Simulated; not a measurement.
# BeGe2: a trial structure relaxed

Aim: relax a trial structure of BeGe2 and see where it ends.

Method: DFT PBE, scalar-relativistic, plane waves, PAW.

## 1. The system as given

The structure is hexagonal, space group P-6m2 (No. 187). The conventional cell has a = 3.702 Å, b = 3.702 Å, c = 3.984 Å, α = 90.00°, β = 90.00°, γ = 120.00°. Be (site symmetry -6m2) is surrounded by 6 Ge at 2.34 Å. Ge (site symmetry 3m) is surrounded by 2 Ge at 1.89 to 2.09 Å and 3 Be at 2.34 Å.

Structure file:

```
Be Ge
1.0
     3.70216    0.00000    0.00000
    -1.85108    3.20617    0.00000
     0.00000    0.00000    3.98410
Be Ge
1 2
Direct
  0.00000 0.00000 0.00000
  0.33333 0.66667 0.76243
  0.33333 0.66667 0.23757
```

The cell is invented: random cell by space group and Wyckoff sites (P-6m2, No. 187). The dimensions are guesses.

## 2. A first look at the guess

input.yaml reads:

```yaml
crystal:
  lattice:
    - [3.70216093, 0.0, 0.0]
    - [-1.85108046, 3.20616541, 0.0]
    - [0.0, 0.0, 3.98410336]
  atoms:
    - { symbol: Be, position: [0.0, 0.0, 0.0] }
    - { symbol: Ge, position: [0.33333333, 0.66666667, 0.76243164] }
    - { symbol: Ge, position: [0.33333333, 0.66666667, 0.23756836] }
basis:
  ecutwfc: 420
kpoints:
  mp_grid: { grid: [6, 6, 4] }
hamiltonian:
  xc: pbe
scf:
  occupations: { method: gaussian, width: 0.1 }
  lower_state_search: "off"
output:
  forces: true
  stress: true
  eigenvalues: true
```

The run is started by

```bash
$ dft run input.yaml --threads 1 --pin off --max-ram 2560MiB --backend cpu --events-out ev --progress --plain --runs-dir out
```

Standard output, cut to the lines that bear on the results:

```text
Warning: RAYON_NUM_THREADS=1 ignored (pool sized by the plan → 1); use --threads N
[...]
Pseudopotentials: kind: paw
Pseudopotential: Be, paw, valence charge 2, recommended cutoff 420 eV (normal), Be.paw
Pseudopotential: Ge, paw, valence charge 14, recommended cutoff 420 eV (normal), Ge.paw
Functional definition: PBE
[...]
Crystal: 3 atoms, lattice volume = 47.290 Å³
Basis set: ecut = 420 eV, 925 PW (Γ), exchange–correlation on 50×50×54 points (8 copies of the dense FFT grid, shifted against one another)
Bands: 19, of which v1, the nominal top of the filled ones, is band 15 counted from 1 (14 counted from 0)
Symmetry: 12 space group operations
Space group: P-6m2 (ITA 187), of the structure as read, at distance tolerance 3.6e-5 Å
[...]
Free energy (F): -8678.092217 eV
[...]
E sigma→0 (E₀):  -8678.091233 eV
Entropy (-TS):   -0.001968 eV (-0.656 meV/atom)
Fermi energy:    9.900966 eV
[...]
--- Forces (eV/Å), atoms counted from 1 ---
  atom   1  Be    -0.00000000     0.00000000    -0.00000000
  atom   2  Ge     0.00000000     0.00000000    -7.18573827
  atom   3  Ge    -0.00000000     0.00000000     7.18573827
[...]
--- Stress (GPa, compression-positive) ---
        1.985637       0.000000      -0.000000
       -0.000000       1.985637      -0.000000
       -0.000000      -0.000000     117.529009
  P = ⅓ Tr σ = 40.5001 GPa (405.001 kbar)
--- Band table (eV; the first three rows and the last of 21) ---
  k-point 0: bands = ["-16.8010", "-15.9472", "-15.9472", "-15.3314", "-15.3314", "-15.1844", "-15.1844", "-14.9951", "-14.9951", "-14.7092", "-4.1911", "4.2661", "6.1761", "8.0068", "8.0068", "12.2534", "13.4300", "13.4300", "17.3753"]
[...]
```

Wall time 1.4 s (1 thread of Intel Xeon Platinum 8488C (Sapphire Rapids), shared host); peak memory 0.35 GiB.

From the probe: pressure 40.5 GPa, largest force 7.19 eV/Å, gap on this mesh none (metal). A cheap, loose relaxation comes first.

## 3. Coarse relaxation

Changes to input.yaml since step 2:

```diff
@@ -22 +22,6 @@
   eigenvalues: true
+relax:
+  adjacent_minimum: "off"
+  f_tol: 0.04
+  max_steps: 70
+  cell: { stress_tol: 0.4 }
```

The run is started by

```bash
$ dft run input.yaml --threads 1 --pin off --max-ram 2560MiB --backend cpu --events-out ev --progress --plain --runs-dir out
```

Standard output:

```text
Warning: RAYON_NUM_THREADS=1 ignored (pool sized by the plan → 1); use --threads N
Engine: dft, x86_64-unknown-linux-gnu
Pseudopotentials: kind: paw
Pseudopotential: Be, paw, valence charge 2, recommended cutoff 420 eV (normal), Be.paw
Pseudopotential: Ge, paw, valence charge 14, recommended cutoff 420 eV (normal), Ge.paw
Functional definition: PBE
  parameter kappa = 0.804
  parameter beta = 0.06672455060314922
  exchange = pbe_x(kappa = kappa, mu = beta*pi^2/3)
  correlation = pbe_c(beta = beta)
Crystal: 3 atoms, lattice volume = 47.290 Å³
Basis set: ecut = 420 eV, 925 PW (Γ), exchange–correlation on 50×50×54 points (8 copies of the dense FFT grid, shifted against one another)
Bands: 19, of which v1, the nominal top of the filled ones, is band 15 counted from 1 (14 counted from 0)
Symmetry: 12 space group operations
Space group: P-6m2 (ITA 187), of the structure as read, at distance tolerance 3.6e-5 Å
k-points: 21 of 144 (time reversal used)
Non-local potential: Be, projectors of the file, l = 0: 2, l = 1: 2, l = 2: 1
Non-local potential: Ge, projectors of the file, l = 0: 2, l = 1: 2, l = 2: 3, l = 3: 1
PAW form: soft (Blöchl's): semilocal exchange-correlation on the pseudo side does not see the compensation charge
PAW one-centre angular grid: Be, 110 points (default); XC on 64 Gauss nodes
PAW one-centre angular grid: Ge, 590 points (default); XC on 64 Gauss nodes
Initial density: superposition of atomic densities (neutral atoms: chi_scale 0, normalization atom), corrected by the library's trained network
Initial wavefunctions: pseudopotential atomic-orbital guess
Functional: x = pbe(κ = 0.804, μ = 0.2195149727645171), c = pbe(β = 0.06672455060314922)
SCF iter   1: F=—  HF=-8678.091049 eV  |F-HF|=—  |Δ(HF+E_count)|=         —  Δρ=3.18e-3  dr2=3.61e-3  ethr=1.77e-3  ⟨swp⟩=5.2  Hψ=1884  notcnv=0
preconditioner: auto → Resta (q_TF=auto, 2.529 Å⁻¹)  ε∞=2.7  [insulator: Δε(μ)=0.261 eV  Ē_g=22.865 eV  σ=0.100 eV  W_gap=0.90  n_scr=20 (ndim 8)  ℏωp=29.6 eV  f_vac=0.004  D(μ)=0.41/eV (n_scr^D=0)  ε∞_Penn≈2.7]
SCF iter   2: F=—  HF=-8678.091689 eV  |F-HF|=—  |Δ(HF+E_count)|=   6.40e-4  Δρ=1.79e-3  dr2=1.07e-3  ethr=1.20e-5  ⟨swp⟩=2.3  Hψ=735  notcnv=0
SCF iter   3: F=—  HF=-8678.092181 eV  |F-HF|=—  |Δ(HF+E_count)|=   4.91e-4  Δρ=3.69e-4  dr2=8.24e-5  ethr=3.57e-6  ⟨swp⟩=2.0  Hψ=712  notcnv=0
SCF iter   4: F=—  HF=-8678.092213 eV  |F-HF|=—  |Δ(HF+E_count)|=   3.26e-5  Δρ=1.58e-4  dr2=1.24e-5  ethr=2.75e-7  ⟨swp⟩=2.0  Hψ=712  notcnv=0
SCF iter   5: F=—  HF=-8678.092216 eV  |F-HF|=—  |Δ(HF+E_count)|=   3.11e-6  Δρ=5.60e-5  dr2=1.31e-6  ethr=4.15e-8  ⟨swp⟩=2.0  Hψ=712  notcnv=0
SCF iter   6: F=—  HF=-8678.092217 eV  |F-HF|=—  |Δ(HF+E_count)|=   5.79e-7  Δρ=1.36e-5  dr2=1.02e-7  ethr=4.38e-9  ⟨swp⟩=2.0  Hψ=708  notcnv=0
SCF iter   7: F=-8678.092217 eV  HF=-8678.092217 eV  |F-HF|=1.27e-9  |Δ(HF+E_count)|=   1.00e-7  Δρ=2.44e-6  dr2=4.92e-9  ethr=3.33e-10  ⟨swp⟩=4.3  Hψ=1280  notcnv=0
SCF 1 converged in 7 iterations: F = -8678.092217 eV  dr2 = 4.92e-9
relax step   1: F+E_penalty+E_count = -8678.09221688 eV  Δ(F+E_penalty+E_count) = +0.000e0 eV  max|allowed force component| = 7.186e0 eV/Å  Δτ_max = 0.0000 Å  P = +40.500 GPa  Ω = 47.290 Å³  (7 SCF iters, dr2 threshold 1.00e-7 eV, accepted)
Crystal: 3 atoms, lattice volume = 49.538 Å³
Basis set: ecut = 420 eV, 997 PW (Γ), exchange–correlation on 50×50×54 points (8 copies of the dense FFT grid, shifted against one another)
Initial density: handed on by an earlier stage of this run
Initial wavefunctions: those handed on with the density
iter 1 solved again at ethr=1.15e-4 eV; its pass at ethr=3.10e-3 eV (dr2=3.45e-2 eV) is discarded
SCF iter   1: F=—  HF=-8679.705080 eV  |F-HF|=—  |Δ(HF+E_count)|=         —  Δρ=8.50e-3  dr2=3.50e-2  ethr=1.15e-4  ⟨swp⟩=1.0  Hψ=2327  notcnv=0
preconditioner: auto → Kerker (q_TF=auto, 2.510 Å⁻¹)  [metal: Δε(μ)=0.092 eV  Ē_g=22.397 eV  σ=0.100 eV  W_gap=0.42  n_scr=20 (ndim 8)  ℏωp=28.9 eV  f_vac=0.001  D(μ)=1.49/eV (n_scr^D=8)]
SCF iter   2: F=—  HF=-8679.699886 eV  |F-HF|=—  |Δ(HF+E_count)|=   5.19e-3  Δρ=4.92e-3  dr2=1.33e-2  ethr=1.15e-4  ⟨swp⟩=1.0  Hψ=399  notcnv=0
preconditioner: auto → Resta (q_TF=auto, 2.510 Å⁻¹)  ε∞=2.7  [insulator: Δε(μ)=0.126 eV  Ē_g=22.392 eV  σ=0.100 eV  W_gap=0.55  n_scr=20 (ndim 8)  ℏωp=28.9 eV  f_vac=0.002  D(μ)=1.43/eV (n_scr^D=8)  ε∞_Penn≈2.7]
SCF iter   3: F=—  HF=-8679.696575 eV  |F-HF|=—  |Δ(HF+E_count)|=   3.31e-3  Δρ=7.23e-4  dr2=3.55e-4  ethr=4.43e-5  ⟨swp⟩=2.9  Hψ=720  notcnv=0
SCF iter   4: F=—  HF=-8679.696632 eV  |F-HF|=—  |Δ(HF+E_count)|=   5.69e-5  Δρ=3.79e-4  dr2=5.21e-5  ethr=1.18e-6  ⟨swp⟩=2.0  Hψ=712  notcnv=0
SCF iter   5: F=—  HF=-8679.696684 eV  |F-HF|=—  |Δ(HF+E_count)|=   5.20e-5  Δρ=8.59e-5  dr2=4.26e-6  ethr=1.74e-7  ⟨swp⟩=2.0  Hψ=712  notcnv=0
SCF iter   6: F=-8679.696688 eV  HF=-8679.696688 eV  |F-HF|=2.72e-7  |Δ(HF+E_count)|=   3.20e-6  Δρ=2.25e-5  dr2=2.58e-7  ethr=1.00e-9  ⟨swp⟩=3.1  Hψ=1645  notcnv=0
SCF 2 converged in 6 iterations: F = -8679.696688 eV  dr2 = 2.58e-7
relax step   2: F+E_penalty+E_count = -8679.69668779 eV  Δ(F+E_penalty+E_count) = -1.604e0 eV  max|allowed force component| = 1.760e-1 eV/Å  Δτ_max = 0.0441 Å  P = +22.980 GPa  Ω = 49.538 Å³  energy of the carried Pulay correction = -6.415e-4 eV  (6 SCF iters, dr2 threshold 3.00e-7 eV, accepted)
Crystal: 3 atoms, lattice volume = 51.540 Å³
Basis set: ecut = 420 eV, 999 PW (Γ), exchange–correlation on 50×50×54 points (8 copies of the dense FFT grid, shifted against one another)
iter 1 solved again at ethr=3.52e-5 eV; its pass at ethr=3.10e-3 eV (dr2=1.06e-2 eV) is discarded
SCF iter   1: F=—  HF=-8680.480964 eV  |F-HF|=—  |Δ(HF+E_count)|=         —  Δρ=4.09e-3  dr2=1.11e-2  ethr=3.52e-5  ⟨swp⟩=1.1  Hψ=2282  notcnv=0
preconditioner: auto → Resta (q_TF=auto, 2.493 Å⁻¹)  ε∞=2.6  [insulator: Δε(μ)=0.122 eV  Ē_g=22.063 eV  σ=0.100 eV  W_gap=0.61  n_scr=20 (ndim 8)  ℏωp=28.3 eV  f_vac=0.002  D(μ)=0.80/eV (n_scr^D=2)  ε∞_Penn≈2.6]
SCF iter   2: F=—  HF=-8680.479028 eV  |F-HF|=—  |Δ(HF+E_count)|=   1.94e-3  Δρ=2.20e-3  dr2=3.09e-3  ethr=3.52e-5  ⟨swp⟩=1.0  Hψ=400  notcnv=0
SCF iter   3: F=—  HF=-8680.478393 eV  |F-HF|=—  |Δ(HF+E_count)|=   6.34e-4  Δρ=3.36e-4  dr2=5.89e-5  ethr=1.03e-5  ⟨swp⟩=2.0  Hψ=492  notcnv=0
SCF iter   4: F=—  HF=-8680.478472 eV  |F-HF|=—  |Δ(HF+E_count)|=   7.85e-5  Δρ=1.27e-4  dr2=1.13e-5  ethr=1.96e-7  ⟨swp⟩=2.0  Hψ=712  notcnv=0
SCF iter   5: F=—  HF=-8680.478472 eV  |F-HF|=—  |Δ(HF+E_count)|=   4.04e-7  Δρ=4.49e-5  dr2=1.50e-6  ethr=3.78e-8  ⟨swp⟩=2.0  Hψ=707  notcnv=0
SCF iter   6: F=-8680.478473 eV  HF=-8680.478473 eV  |F-HF|=7.14e-8  |Δ(HF+E_count)|=   9.22e-7  Δρ=9.59e-6  dr2=5.70e-8  ethr=1.00e-9  ⟨swp⟩=5.2  Hψ=1770  notcnv=0
SCF 3 converged in 6 iterations: F = -8680.478473 eV  dr2 = 5.70e-8
relax step   3: F+E_penalty+E_count = -8680.47847310 eV  Δ(F+E_penalty+E_count) = -7.818e-1 eV  max|allowed force component| = 4.032e-2 eV/Å  Δτ_max = 0.0006 Å  P = +12.435 GPa  Ω = 51.540 Å³  energy of the carried Pulay correction = -1.189e-3 eV  (6 SCF iters, dr2 threshold 3.00e-7 eV, accepted)
[... from here on, the SCF cycles and remarks between the steps are left out ...]
relax step   4: F+E_penalty+E_count = -8680.88779130 eV  Δ(F+E_penalty+E_count) = -4.093e-1 eV  max|allowed force component| = 8.983e-2 eV/Å  Δτ_max = 0.0032 Å  P = +4.514 GPa  Ω = 53.616 Å³  energy of the carried Pulay correction = -1.733e-3 eV  (6 SCF iters, dr2 threshold 3.00e-7 eV, accepted)
relax step   5: F+E_penalty+E_count = -8681.05527422 eV  Δ(F+E_penalty+E_count) = -1.675e-1 eV  max|allowed force component| = 2.148e-1 eV/Å  Δτ_max = 0.0077 Å  P = +0.768 GPa  Ω = 55.200 Å³  energy of the carried Pulay correction = -2.134e-3 eV  (7 SCF iters, dr2 threshold 3.00e-7 eV, accepted)
relax step   6: F+E_penalty+E_count = -8681.20042919 eV  Δ(F+E_penalty+E_count) = -1.452e-1 eV  max|allowed force component| = 3.588e-1 eV/Å  Δτ_max = 0.0099 Å  P = +0.427 GPa  Ω = 54.292 Å³  energy of the carried Pulay correction = -1.906e-3 eV  (5 SCF iters, dr2 threshold 3.00e-7 eV, accepted)
relax step   7: F+E_penalty+E_count = -8681.21546079 eV  Δ(F+E_penalty+E_count) = -1.503e-2 eV  max|allowed force component| = 5.507e-1 eV/Å  Δτ_max = 0.0050 Å  P = +0.172 GPa  Ω = 53.298 Å³  energy of the carried Pulay correction = -1.651e-3 eV  (6 SCF iters, dr2 threshold 3.00e-7 eV, accepted)
relax step   8: F+E_penalty+E_count = -8681.23264500 eV  Δ(F+E_penalty+E_count) = -1.718e-2 eV  max|allowed force component| = 4.877e-1 eV/Å  Δτ_max = 0.0128 Å  P = +0.263 GPa  Ω = 52.860 Å³  energy of the carried Pulay correction = -1.537e-3 eV  (6 SCF iters, dr2 threshold 3.00e-7 eV, accepted)
relax step   9: F+E_penalty+E_count = -8681.15849670 eV  Δ(F+E_penalty+E_count) = +7.415e-2 eV  max|allowed force component| = 1.064e0 eV/Å  Δτ_max = 0.1126 Å  P = -0.622 GPa  Ω = 49.172 Å³  energy of the carried Pulay correction = -5.391e-4 eV  (7 SCF iters, dr2 threshold 3.00e-7 eV, rejected (line search))
relax step  10: F+E_penalty+E_count = -8681.25004894 eV  Δ(F+E_penalty+E_count) = -1.740e-2 eV  max|allowed force component| = 1.499e-1 eV/Å  Δτ_max = 0.0346 Å  P = +0.832 GPa  Ω = 51.580 Å³  energy of the carried Pulay correction = -1.199e-3 eV  (9 SCF iters, accepted)
relax step  11: F+E_penalty+E_count = -8681.24422983 eV  Δ(F+E_penalty+E_count) = +5.819e-3 eV  max|allowed force component| = 8.827e-2 eV/Å  Δτ_max = 0.0118 Å  P = -1.407 GPa  Ω = 52.681 Å³  energy of the carried Pulay correction = -1.490e-3 eV  (6 SCF iters, dr2 threshold 3.00e-7 eV, rejected (line search))
relax step  12: F+E_penalty+E_count = -8681.25283718 eV  Δ(F+E_penalty+E_count) = -2.788e-3 eV  max|allowed force component| = 5.720e-3 eV/Å  Δτ_max = 0.0079 Å  P = +0.236 GPa  Ω = 52.325 Å³  energy of the carried Pulay correction = -1.397e-3 eV  (6 SCF iters, accepted)
relax step  13: F+E_penalty+E_count = -8681.25340339 eV  Δ(F+E_penalty+E_count) = -5.662e-4 eV  max|allowed force component| = 7.288e-3 eV/Å  Δτ_max = 0.0001 Å  P = +0.062 GPa  Ω = 52.294 Å³  energy of the carried Pulay correction = -1.389e-3 eV  (3 SCF iters, dr2 threshold 3.00e-7 eV, accepted)
relax step  14: F+E_penalty+E_count = -8681.39880245 eV  Δ(F+E_penalty+E_count) = -1.454e-1 eV  max|allowed force component| = 2.269e-2 eV/Å  Δτ_max = 0.0000 Å  P = +3.298 GPa  Ω = 52.294 Å³  stress off target by 8.85e0 GPa  SCF on the basis re-selected at this cell (its energy is not comparable with the rows above)  (7 SCF iters)
relax step  15: F+E_penalty+E_count = -8681.42966681 eV  Δ(F+E_penalty+E_count) = -3.086e-2 eV  max|allowed force component| = 1.026e-1 eV/Å  Δτ_max = 0.0018 Å  P = +1.700 GPa  Ω = 53.028 Å³  energy of the carried Pulay correction = -1.312e-4 eV  (5 SCF iters, dr2 threshold 3.00e-7 eV, accepted)
relax step  16: F+E_penalty+E_count = -8681.44258206 eV  Δ(F+E_penalty+E_count) = -1.292e-2 eV  max|allowed force component| = 5.026e-2 eV/Å  Δτ_max = 0.0071 Å  P = +0.215 GPa  Ω = 54.007 Å³  energy of the carried Pulay correction = -3.520e-4 eV  (6 SCF iters, dr2 threshold 3.00e-7 eV, accepted)
relax step  17: F+E_penalty+E_count = -8681.44454675 eV  Δ(F+E_penalty+E_count) = -1.965e-3 eV  max|allowed force component| = 9.362e-2 eV/Å  Δτ_max = 0.0027 Å  P = -0.050 GPa  Ω = 54.003 Å³  energy of the carried Pulay correction = -3.449e-4 eV  (4 SCF iters, dr2 threshold 3.00e-7 eV, accepted)
relax step  18: F+E_penalty+E_count = -8681.44841946 eV  Δ(F+E_penalty+E_count) = -3.873e-3 eV  max|allowed force component| = 1.799e-1 eV/Å  Δτ_max = 0.0041 Å  P = -0.137 GPa  Ω = 53.788 Å³  energy of the carried Pulay correction = -2.832e-4 eV  (4 SCF iters, dr2 threshold 3.00e-7 eV, accepted)
relax step  19: F+E_penalty+E_count = -8681.45754776 eV  Δ(F+E_penalty+E_count) = -9.128e-3 eV  max|allowed force component| = 6.267e-2 eV/Å  Δτ_max = 0.0173 Å  P = -0.092 GPa  Ω = 53.058 Å³  energy of the carried Pulay correction = -9.935e-5 eV  (6 SCF iters, dr2 threshold 3.00e-7 eV, accepted)
relax step  20: F+E_penalty+E_count = -8681.45863790 eV  Δ(F+E_penalty+E_count) = -1.090e-3 eV  max|allowed force component| = 1.332e-3 eV/Å  Δτ_max = 0.0014 Å  P = +0.078 GPa  Ω = 52.840 Å³  energy of the carried Pulay correction = -4.716e-5 eV  (5 SCF iters, dr2 threshold 3.00e-7 eV, accepted)
iter 1 solved again at ethr=4.70e-7 eV; its pass at ethr=3.10e-3 eV (dr2=1.41e-4 eV) is discarded
SCF iter   1: F=—  HF=-8681.454931 eV  |F-HF|=—  |Δ(HF+E_count)|=         —  Δρ=1.17e-3  dr2=1.64e-5  ethr=4.70e-7  ⟨swp⟩=2.0  Hψ=2760  notcnv=0
preconditioner: auto → Kerker (q_TF=auto, 2.483 Å⁻¹)  [metal: Δε(μ)=0.036 eV  Ē_g=21.322 eV  σ=0.100 eV  W_gap=0.20  n_scr=22 (ndim 8)  ℏωp=28.0 eV  f_vac=0.000  D(μ)=2.08/eV (n_scr^D=22)]
SCF iter   2: F=—  HF=-8681.457805 eV  |F-HF|=—  |Δ(HF+E_count)|=   2.87e-3  Δρ=5.94e-4  dr2=4.02e-6  ethr=5.48e-8  ⟨swp⟩=2.0  Hψ=472  notcnv=0
SCF iter   3: F=—  HF=-8681.458798 eV  |F-HF|=—  |Δ(HF+E_count)|=   9.92e-4  Δρ=1.64e-5  dr2=1.50e-8  ethr=1.34e-8  ⟨swp⟩=2.0  Hψ=435  notcnv=0
SCF iter   4: F=—  HF=-8681.458799 eV  |F-HF|=—  |Δ(HF+E_count)|=   1.42e-6  Δρ=3.02e-6  dr2=4.31e-9  ethr=6.40e-12  ⟨swp⟩=4.5  Hψ=1449  notcnv=0
SCF iter   5: F=-8681.458799 eV  HF=-8681.458799 eV  |F-HF|=4.27e-10  |Δ(HF+E_count)|=   1.22e-9  Δρ=1.41e-6  dr2=1.48e-9  ethr=6.40e-12  ⟨swp⟩=4.0  Hψ=1193  notcnv=0
SCF 21 converged in 5 iterations: F = -8681.458799 eV  dr2 = 1.48e-9
relax step  21: F+E_penalty+E_count = -8681.45879901 eV  Δ(F+E_penalty+E_count) = -1.611e-4 eV  max|allowed force component| = 1.674e-3 eV/Å  Δτ_max = 0.0000 Å  P = +0.081 GPa  Ω = 52.840 Å³  stress off target by 3.73e-1 GPa  SCF on the basis re-selected at this cell (its energy is not comparable with the rows above)  (5 SCF iters)
basis re-selected at this cell: Δ(F+E_penalty+E_count) = -1.611e-4 eV, ΔP = +0.003 GPa vs the last step (what re-selecting the basis moved, of the pressure what is left beyond the Pulay correction that the steps carried, after the strain that the cell walked since its last selection, with what the two solves' SCF thresholds leave and, on support functions, any second-order correction that the steps lacked; it is no measure of the basis error at this ecutwfc). This SCF's stress stands 3.73e-1 GPa from its target on what of the cell is left free (relax.cell.stress_tol is 4.00e-1 GPa) and its largest allowed force component is 1.67e-3 eV/Å (relax.f_tol is 4.00e-2 eV/Å): within both
SCF converged after 5 iterations
Free energy (F): -8681.458799 eV
Harris-Foulkes:  -8681.458799 eV  (|F-HF|=4.27e-10)
Internal energy: -8681.448391 eV  (E = F + TS)
E sigma→0 (E₀):  -8681.453595 eV
Entropy (-TS):   -0.010408 eV (-3.469 meV/atom)
Fermi energy:    8.374059 eV
--- Per-component energies (eV) ---
  E_band       = -286.565463
  E_kinetic    = 239.455266
  E_local      = -4777.301024  (includes V_loc(G=0)·N_el)
  E_nonlocal   = 837.433111
  E_hartree    = 2090.340709
  E_xc         = -169.581326
  E_vxc        = -148.114492  (∫ρ·V_xc dr)
  E_paw        = -4094.618916  (= ΣΔE_a)
  E_vpaw       = -618.721767  (= ΣTr[D̂ρ^β])
  E_aug_tail   = 0.000510  (compensation charges beyond the density's cutoff)
  E_ewald      = -2807.176721
  E_smearing   = -0.010408  (= −TS)
  E_closure    = 0.000000  (closes the sum)
  Σ components = -8681.458799   (vs F -8681.458799, Δ=0.00e0)
--- Forces (eV/Å), atoms counted from 1 ---
  atom   1  Be     0.00000000    -0.00000000     0.00000000
  atom   2  Ge    -0.00000000     0.00000000    -0.00167354
  atom   3  Ge    -0.00000000     0.00000000     0.00167354
  max |Σ_I F_I| component: 9.25e-17 eV/Å
--- Stress (GPa, compression-positive) ---
       -0.064501       0.000000       0.000000
        0.000000      -0.064501      -0.000000
        0.000000      -0.000000       0.372666
  P = ⅓ Tr σ = 0.0812 GPa (0.812 kbar)
--- Band table (eV; the first three rows and the last of 21) ---
  k-point 0: bands = ["-16.1888", "-16.0969", "-16.0969", "-16.0746", "-16.0746", "-16.0663", "-16.0663", "-16.0051", "-16.0051", "-15.9510", "-3.6004", "0.4686", "2.9232", "10.7169", "10.7169", "14.4959", "14.4959", "14.6001", "14.8307"]
  k-point 1: bands = ["-16.1569", "-16.0871", "-16.0871", "-16.0709", "-16.0709", "-16.0682", "-16.0682", "-16.0169", "-16.0169", "-15.9827", "-3.3045", "-0.8285", "4.8459", "10.9542", "10.9542", "12.0233", "13.6871", "13.6871", "15.0641"]
  k-point 2: bands = ["-16.1019", "-16.0755", "-16.0755", "-16.0727", "-16.0727", "-16.0579", "-16.0579", "-16.0375", "-16.0372", "-16.0372", "-2.6430", "-2.0507", "7.6206", "8.8285", "11.3082", "11.3082", "12.9624", "12.9624", "15.1957"]
  k-point 20: bands = ["-16.0841", "-16.0746", "-16.0740", "-16.0651", "-16.0571", "-16.0570", "-16.0534", "-16.0473", "-16.0414", "-16.0190", "0.3450", "0.9961", "4.6579", "4.9873", "5.4404", "6.5582", "11.0825", "11.4171", "14.8567"]
--- Relaxed structure (19 steps of the walk, 17 accepted, 2 SCFs on fresh bases) ---
  F+E_penalty+E_count = -8681.45879901 eV   max|allowed force component| = 1.674e-3 eV/Å   (the final SCF, on the basis selected at the relaxed cell)
  cell:  # Å, volume = 52.8395 Å³
    - [3.3740260357556098, -2.6308889185971058e-9, -1.7578774213978667e-17]
    - [-1.6870130155993883, 2.921992261309906, 8.789387095118707e-18]
    - [-1.8917506499999888e-17, -1.0176018618274832e-32, 5.359590254212385]
  atoms:
    - { symbol: Be, position: [3.7007434429898756e-17, 3.2895496857430816e-17, 5.569212416457308e-34] }
    - { symbol: Ge, position: [0.3333333333333335, 0.6666666666666669, 0.7408720183736368] }
    - { symbol: Ge, position: [0.3333333333333335, 0.6666666666666669, 0.2591279816263635] }
```

Run time: 32 s. Hardware: 1 thread of Intel Xeon Platinum 8488C (Sapphire Rapids), shared host; peak memory 0.39 GiB.

Relaxation path:

| step | energy from step 1 (eV/cell) | largest force component (eV/Å) | pressure (GPa) | volume (Å³) |
| --- | --- | --- | --- | --- |
| 1 | 0.0000 | 7.1857 | 40.50 | 47.29 |
| 2 | -1.6045 | 0.1760 | 22.98 | 49.54 |
| 3 | -2.3863 | 0.0403 | 12.44 | 51.54 |
| 4 | -2.7956 | 0.0898 | 4.51 | 53.62 |
| 5 | -2.9631 | 0.2148 | 0.77 | 55.20 |
| 6 | -3.1082 | 0.3588 | 0.43 | 54.29 |
| 7 | -3.1232 | 0.5507 | 0.17 | 53.30 |
| 8 | -3.1404 | 0.4877 | 0.26 | 52.86 |
| 9 | -3.0663 | 1.0645 | -0.62 | 49.17 |
| 10 | -3.1578 | 0.1499 | 0.83 | 51.58 |
| 11 | -3.1520 | 0.0883 | -1.41 | 52.68 |
| 12 | -3.1606 | 0.0057 | 0.24 | 52.32 |
| 13 | -3.1612 | 0.0073 | 0.06 | 52.29 |
| 14 | -3.3066 | 0.0227 | 3.30 | 52.29 |
| 15 | -3.3375 | 0.1026 | 1.70 | 53.03 |
| 16 | -3.3504 | 0.0503 | 0.21 | 54.01 |
| 17 | -3.3523 | 0.0936 | -0.05 | 54.00 |
| 18 | -3.3562 | 0.1799 | -0.14 | 53.79 |
| 19 | -3.3653 | 0.0627 | -0.09 | 53.06 |
| 20 | -3.3664 | 0.0013 | 0.08 | 52.84 |
| 21 | -3.3666 | 0.0017 | 0.08 | 52.84 |

Step 1 is the start. Steps 14, 21 each repeat the geometry before them on a plane-wave basis chosen anew, so the energy can jump there without any move. Steps 9, 11 were tried and not accepted.

|  | before | after | change |
| --- | --- | --- | --- |
| a (Å) | 3.702 | 3.374 | -8.9 % |
| b (Å) | 3.702 | 3.374 | -8.9 % |
| c (Å) | 3.984 | 5.360 | +34.5 % |
| volume (Å³/atom) | 15.76 | 17.61 | +11.7 % |
| shortest distance (Å) | 1.893 | 2.392 | +26.4 % |
| space group (0.01 Å) | P-6m2 | P-6m2 | same |

Forces and stress were held to the start's 12 operations: a distortion of lower symmetry was not tested.

[end of part 1 of 2]
